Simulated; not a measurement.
# YMg: energy landscapes

Program: an electronic-structure code. Level of theory: DFT PBEsol, scalar-relativistic, plane waves, PAW. These are calculated values, not measurements.

### Step 1. The starting structure

Symmetry: P-6m2, No. 187, hexagonal system. The conventional cell has a = 3.404 Å, b = 3.404 Å, c = 16.394 Å, α = 90.00°, β = 90.00°, γ = 120.00°. Y (site symmetry -6m2) has 12 Y at 3.40 to 3.49 Å as nearest neighbours. Around Y (site symmetry 3m) lie 3 Mg at 3.40 Å and 9 Y at 3.40 to 3.49 Å. Around Mg (site symmetry 3m) lie 9 Mg at 3.21 to 3.40 Å and 3 Y at 3.40 Å. Mg (site symmetry -6m2) has 12 Mg at 3.21 to 3.40 Å as nearest neighbours.

Structure file:

```
CELL_PARAMETERS angstrom
3.40397 0.00000 0.00000
-1.70199 2.94793 0.00000
0.00000 0.00000 16.39368
ATOMIC_POSITIONS crystal
Y 0.66667 0.33333 0.00000
Y 0.00000 0.00000 0.82374
Y 0.00000 0.00000 0.17626
Mg 0.66667 0.33333 0.65481
Mg 0.00000 0.00000 0.50000
Mg 0.66667 0.33333 0.34519
```

It goes back to a database entry, which need not be the stable form.

This cell was relaxed beforehand with the same method: volume 27.42 Å³/atom, gap on the mesh none (metal).

### Step 2. Zero of the scan

File input.yaml:

```yaml
crystal:
  lattice:
    - [3.403970955, 0.0, 0.0]
    - [-1.7019854775, 2.9479253208, 0.0]
    - [0.0, 0.0, 16.3936828838]
  atoms:
    - { symbol: "Y", position: [0.6666666667, 0.3333333333, 0.0] }
    - { symbol: "Y", position: [0.0, 0.0, 0.8237440928] }
    - { symbol: "Y", position: [0.0, 0.0, 0.1762559072] }
    - { symbol: Mg, position: [0.6666666667, 0.3333333333, 0.6548089437] }
    - { symbol: Mg, position: [0.0, 0.0, 0.5] }
    - { symbol: Mg, position: [0.6666666667, 0.3333333333, 0.3451910563] }
basis:
  ecutwfc: 420
kpoints:
  mp_grid: { grid: [18, 18, 4] }
hamiltonian:
  xc: pbesol
scf:
  occupations: { method: gaussian, width: 0.15 }
output:
  forces: true
  stress: true
  eigenvalues: true
```

The run is started by

```sh
> dft run input.yaml --threads 1 --pin off --max-ram 2560MiB --backend cpu --events-out ev --progress --plain --runs-dir out
```

**Question.** How long does this run take on 1 thread of Arm Neoverse V2, shared host, and how much memory does it need?

About 38 s, with a peak of 0.69 GiB.
